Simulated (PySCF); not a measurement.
# One shape, several levels: C2H7In (SMILES C[CH2][InH2])

We compute a comparison of 6 runs (BHLYP/def2-SVP, M06-2X/def2-SVP, PBE0/def2-SVP, r2SCAN/def2-SVP, SCS-MP2/def2-SVP, CCSD(T)/def2-SVP) of C2H7In. The job is set up through a Python script.

The calculation is run with PySCF 2.14.0.

5 further runs of the same task are left out: 5 set aside as unsound or not needed.

## Step 1: The structure to begin with

The species is C2H7In (10 atoms), meant as a singlet with charge 0. As SMILES, `C[CH2][InH2]`. The C2–H7 distance was set to 1.971 Å, away from the relaxed value. At this shape a bond of the SMILES string is far longer than usual.

Bond lengths: C1–C2 1.522 Å, C2–In3 2.165 Å, C1–H4 1.096 Å, C1–H5 1.093 Å, C1–H6 1.093 Å, C2–H8 1.095 Å, In3–H9 1.732 Å, In3–H10 1.734 Å. Some angles: C1–C2–In3 115.5°, C1–C2–H8 111.0°, In3–C2–H8 106.7°, C2–C1–H4 111.8°, C2–C1–H5 111.9°, C2–C1–H6 111.9°, C2–In3–H9 120.8°, C2–In3–H10 119.9°, H4–C1–H5 107.1°, H4–C1–H6 107.1°.

## Step 2: A single-point energy at BHLYP/def2-SVP (core potential) (run 1)

Contents of run.py:

```python
from pyscf import gto, dft

mol = gto.M(
    atom='''
C       -1.211369       1.103145      -0.454241
C       -0.548369       0.090145       0.468759
In       1.220731       0.790645       1.502159
H       -2.098969       0.687945      -0.944141
H       -0.534369       1.437645      -1.244741
H       -1.530769       1.998245       0.086259
H       -0.022600      -1.530900      -0.522300
H       -1.246669      -0.255555       1.238359
H        2.084831      -0.247655       2.586559
H        1.784531       2.410445       1.247459
''',
    ecp={'In': 'def2-svp'},
    max_memory=1860,
    verbose=4,
    basis='def2-svp',
)

myscf = dft.RKS(mol, xc='bhandhlyp')
myscf.conv_tol = 1e-10
myscf.grids.level = 5
myscf.kernel()
if not myscf.converged:
    myscf = myscf.newton().run(myscf.mo_coeff, myscf.mo_occ)

e_final = myscf.e_tot
print(f'total energy: {e_final:.8f} hartree')
```

On the command line:

```bash
OMP_NUM_THREADS=1 python run.py
```

Log:

```text
PySCF version 2.14.0

[... 84 lines left out ...]
converged SCF energy = -270.188816240033
total energy: -270.18881624 hartree
```

Wall time 15 s (1 thread of Intel Xeon 6975P-C (Granite Rapids), shared host); peak memory 0.45 GiB.

## Step 3: A single-point energy at M06-2X/def2-SVP (core potential) (run 2)

Contents of input.py:

```python
from pyscf import gto, dft

mol = gto.Mole()
mol.atom = '''
C     -2.289156     2.084642    -0.858391
C     -1.036267     0.170349     0.885826
In     2.306847     1.494103     2.838669
H     -3.966477     1.300028    -1.784168
H     -1.009811     2.716755    -2.352220
H     -2.892734     3.776136     0.163006
H     -0.042708    -2.892982    -0.987004
H     -2.355863    -0.482929     2.340159
H      3.939760    -0.468000     4.887888
H      3.372275     4.555081     2.357356
'''
mol.verbose = 4
mol.basis = 'def2-svp'
mol.unit = 'bohr'
mol.max_memory = 1860
mol.charge = 0
mol.ecp = {'In': 'def2-svp'}
mol.build()

mf = dft.RKS(mol)
mf.xc = 'm06-2x'
mf.conv_tol = 1e-10
mf.grids.level = 5
mf.kernel()
if not mf.converged:
    mf = mf.newton().run(mf.mo_coeff, mf.mo_occ)

etot = mf.e_tot
print('E = %.10f Eh' % etot)
```

On the command line:

```bash
OMP_NUM_THREADS=1 python input.py
```

Log:

```text
PySCF version 2.14.0

[... 85 lines left out ...]
converged SCF energy = -270.203777701654
E = -270.2037777017 Eh
```

It took 26 s on 1 thread of Intel Xeon 6975P-C (Granite Rapids), shared host; peak memory 0.49 GiB.

Runs 3 to 4 aren't shown in full; the table further down has their settings and results.

## Step 4: A single-point energy at SCS-MP2/def2-SVP (core potential) (run 5)

Contents of start.xyz:

```xyz
10

C     -1.211369     1.103145    -0.454241
C     -0.548369     0.090145     0.468759
In     1.220731     0.790645     1.502159
H     -2.098969     0.687945    -0.944141
H     -0.534369     1.437645    -1.244741
H     -1.530769     1.998245     0.086259
H     -0.022600    -1.530900    -0.522300
H     -1.246669    -0.255555     1.238359
H      2.084831    -0.247655     2.586559
H      1.784531     2.410445     1.247459
```

Contents of calc.py:

```python
from pyscf import gto, mp

molecule = gto.Mole()
molecule.atom = 'start.xyz'
molecule.verbose = 3
molecule.basis = 'def2-svp'
molecule.ecp = {'In': 'def2-svp'}
molecule.max_memory = 1860
molecule.build()

hf = molecule.RHF()
hf.conv_tol = 1e-10
hf.kernel()
if not hf.converged:
    hf = hf.newton().run(hf.mo_coeff, hf.mo_occ)

pt = mp.MP2(hf, frozen=6).run()
energy = hf.e_tot + 1.2 * pt.e_corr_os + pt.e_corr_ss / 3
print('E = %.10f Eh' % energy)
```

On the command line:

```bash
OMP_NUM_THREADS=1 python calc.py
```

Log:

```text
converged SCF energy = -268.782493802932
E(RMP2) = -269.180198143949  E_corr = -0.397704341017557
E(SCS-RMP2) = -269.188794951644  E_corr = -0.406301148712422
E = -269.1887949516 Eh
```

Run time: 1.9 s. Hardware: 1 thread of Intel Xeon 6975P-C (Granite Rapids), shared host; peak memory 0.21 GiB.

## Step 5: The energy at CCSD(T)/def2-SVP (core potential) (run 6)

Contents of geometry.xyz:

```xyz
10

C     -1.211369     1.103145    -0.454241
C     -0.548369     0.090145     0.468759
In     1.220731     0.790645     1.502159
H     -2.098969     0.687945    -0.944141
H     -0.534369     1.437645    -1.244741
H     -1.530769     1.998245     0.086259
H     -0.022600    -1.530900    -0.522300
H     -1.246669    -0.255555     1.238359
H      2.084831    -0.247655     2.586559
H      1.784531     2.410445     1.247459
```

Contents of job.py:

```python
from pyscf import gto, cc

molecule = gto.M(
    atom='geometry.xyz',
    spin=0,
    basis='def2-svp',
    max_memory=1860,
    verbose=3,
    ecp={'In': 'def2-svp'},
)

mf = molecule.RHF()
mf.conv_tol = 1e-10
mf.kernel()
if not mf.converged:
    mf = mf.newton().run(mf.mo_coeff, mf.mo_occ)

mycc = cc.CCSD(mf, frozen=6)
mycc.kernel()
e_t = mycc.ccsd_t()
energy = mycc.e_tot + e_t
print('Final energy', energy)
```

On the command line:

```bash
OMP_NUM_THREADS=1 python job.py
```

Log:

```text
converged SCF energy = -268.782493802932
E(CCSD) = -269.236713012432  E_corr = -0.4542192095004707
CCSD(T) correction = -0.0169704139803787
Final energy -269.2536834264124
```

Wall time 21 s (1 thread of Intel Xeon 6975P-C (Granite Rapids), shared host); peak memory 0.51 GiB.

## Step 6: Overview of the runs

```tsv
run	level	integration grid	frozen core orbitals	energy (Eh)	dipole moment (D) of the reference	HOMO energy (eV)	LUMO energy (eV)	wall time
1	BHLYP/def2-SVP (core potential)	5	–	-270.188816	1.44	-7.93	-1.18	15 s
2	M06-2X/def2-SVP (core potential)	5	–	-270.203778	1.31	-7.97	-1.33	26 s
3	PBE0/def2-SVP (core potential)	5	–	-270.228947	1.31	-7.02	-1.94	16 s
4	r2SCAN/def2-SVP (core potential)	5	–	-270.349031	1.36	-6.19	-2.60	28 s
5	SCS-MP2/def2-SVP (core potential)	–	6	-269.188795	1.80	-9.28	0.74	1.9 s
6	CCSD(T)/def2-SVP (core potential)	–	6	-269.253683	1.80	-9.28	0.74	21 s
```

## Step 7: Outcome

| quantity | value |
| --- | --- |
| run 6: total energy | -269.25368 Eh |
| run 6: dipole moment (Hartree–Fock density) | 1.80 D |
| run 6: HOMO energy (Hartree–Fock orbitals) | -9.28 eV |
| run 6: LUMO energy (Hartree–Fock orbitals) | 0.74 eV |
| run 6: HOMO–LUMO gap (Hartree–Fock orbitals) | 10.02 eV |
| run 6: correlation energy (6 core orbitals frozen) | -471.2 mEh |
| run 6: (T) correction | -16.97 mEh |
| run 6: T1 diagnostic | 0.017 |

What this shows: Over runs 1, 2, 3, 4 the dipole moment (its size) runs from 1.31 D (PBE0/def2-SVP) to 1.44 D (BHLYP/def2-SVP). Over runs 1, 2, 3, 4 the HOMO–LUMO gap runs from 3.59 eV (r2SCAN/def2-SVP) to 6.75 eV (BHLYP/def2-SVP). Totals of different functionals can't be ranked against each other. All runs together took 1.8 min, the longest 28 s.
